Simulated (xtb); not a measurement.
# F3OSi (SMILES [O][Si](F)(F)F): a first try and a second

Aim: the energy of F3OSi at GFN2-xTB.

The calculation is run with xtb 6.7.1 later snapshot.

### Step 1. Starting point

F3OSi: 5 atoms, total charge 0, spin state doublet. SMILES: `[O][Si](F)(F)F`. Geometry: a GFN2-xTB relaxation, a rough one for these elements and not checked as a minimum.

Bond lengths: O1–Si2 1.567 Å, Si2–F3 1.587 Å, Si2–F4 1.587 Å, Si2–F5 1.587 Å. Angles: O1–Si2–F3 113.4°, O1–Si2–F4 113.4°, O1–Si2–F5 113.6°, F3–Si2–F4 105.3°, F3–Si2–F5 105.2°, F4–Si2–F5 105.2°.

### Step 2. The input as first written

xtb.inp

```
$scc
   maxiterations=5
$end
```

struc.tmol

```
$coord
      1.965787601142      2.378843937463      0.025001076629  o
      0.079519675324      0.095204402159      0.001870828863  si
     -2.488693717087      0.686613090122     -1.431259669530  f
      1.184763793834     -2.350951579863     -1.336622185209  f
     -0.741396250474     -0.809728747141      2.740991051986  f
$end
```

Started as:

```
$ xtb --sp --input xtb.inp --chrg 0 -u 1 --gfn 2 -- struc.tmol | tee run.log
```

The program printed:

```text
* xtb version 6.7.1
   ID    Z sym.   atoms
    1    8 o      1
    2   14 si     2
    3    9 f      3-5

           -------------------------------------------------
          |                Calculation Setup                |
           -------------------------------------------------

          program call               : xtb --sp --input xtb.inp --chrg 0 -u 1 --gfn 2 -- struc.tmol
          coordinate file            : struc.tmol
          omp threads                :                     1

           -------------------------------------------------
          |                 G F N 2 - x T B                 |
           -------------------------------------------------

[... 2 lines left out ...]
        zeta-weighting                 0.500000
[... 34 lines left out ...]
          :  -> SCF convergence          0.1000000E-05 Eh   :
          :  -> wf. convergence          0.1000000E-03 e    :
[... 12 lines left out ...]
   *** convergence criteria cannot be satisfied within 5 iterations ***
[... 16 lines left out ...]
 SCC (total)                   0 d,  0 h,  0 min,  0.002 sec
 SCC setup                      ...        0 min,  0.000 sec (  2.579%)
 Dispersion                     ...        0 min,  0.000 sec (  0.846%)
 classical contributions        ...        0 min,  0.000 sec (  0.199%)
 integral evaluation            ...        0 min,  0.000 sec ( 20.854%)
 iterations                     ...        0 min,  0.001 sec ( 38.134%)
 molecular gradient             ...        0 min,  0.001 sec ( 32.602%)
 printout                       ...        0 min,  0.000 sec (  4.407%)

########################################################################
[ERROR] Program stopped due to fatal error
-3- Single point calculation terminated
-2- xtb_calculator_singlepoint: Electronic structure method terminated
-1- scf: Self consistent charge iterator did not converge
########################################################################
```

Standard error:

```text
ERROR STOP
Error termination. Backtrace:
abnormal termination of xtb
```

Run time: 0.022 s. Hardware: 1 thread of Arm Neoverse V2, shared host.

### Step 3. Reading the log

No converged result was reached.

The telling line is `1- scf: Self consistent charge iterator did not converge`. 

### Step 4. Try two

mol.coord

```
$coord
      1.965787601142      2.378843937463      0.025001076629  o
      0.079519675324      0.095204402159      0.001870828863  si
     -2.488693717087      0.686613090122     -1.431259669530  f
      1.184763793834     -2.350951579863     -1.336622185209  f
     -0.741396250474     -0.809728747141      2.740991051986  f
$end
```

Started as:

```
$ xtb --gfn 2 -c 0 -u 1 --sp --iterations 20 --parallel 1 -- mol.coord | tee run.log
```

The program printed:

```text
* xtb version 6.7.1
   ID    Z sym.   atoms
    1    8 o      1
    2   14 si     2
    3    9 f      3-5

           -------------------------------------------------
          |                Calculation Setup                |
           -------------------------------------------------

          program call               : xtb --gfn 2 -c 0 -u 1 --sp --iterations 20 --parallel 1 -- mol.coord
          coordinate file            : mol.coord
          omp threads                :                     1

           -------------------------------------------------
          |                 G F N 2 - x T B                 |
           -------------------------------------------------

[... 2 lines left out ...]
        zeta-weighting                 0.500000
[... 34 lines left out ...]
          :  -> SCF convergence          0.1000000E-05 Eh   :
          :  -> wf. convergence          0.1000000E-03 e    :
[... 12 lines left out ...]
   *** convergence criteria satisfied after 15 iterations ***
[... 28 lines left out ...]
         :: total energy             -20.090899117036 Eh    ::
[... 60 lines left out ...]
molecular dipole:
[... 9 lines left out ...]
           -------------------------------------------------
          | TOTAL ENERGY              -20.090899117036 Eh   |
          | GRADIENT NORM               0.000119699315 Eh/α |
          | HOMO-LUMO GAP              11.065142254280 eV   |
           -------------------------------------------------

------------------------------------------------------------------------
------------------------------------------------------------------------
 total:
 * wall-time:     0 d,  0 h,  0 min,  0.009 sec
 *  cpu-time:     0 d,  0 h,  0 min,  0.009 sec
 * ratio c/w:     1.000 speedup
 SCF:
 * wall-time:     0 d,  0 h,  0 min,  0.003 sec
 *  cpu-time:     0 d,  0 h,  0 min,  0.003 sec
 * ratio c/w:     1.000 speedup
```

Standard error:

```text
normal termination of xtb
```

Wall time 0.017 s (1 thread of Arm Neoverse V2, shared host).

### Step 5. Outcome

Level: GFN2-xTB.

| quantity | value |
| --- | --- |
| total energy | -20.09090 Eh |
| dipole moment | 0.16 D |
| HOMO energy (partly filled) | -14.85 eV |
| LUMO energy | -3.78 eV |
| dispersion energy | -6.12 kJ/mol |
| mean polarisability (D4 model) | 45.5 bohr³ |

**Reading.** Mulliken charges run from -0.19 on O1 to +0.71 on Si2.
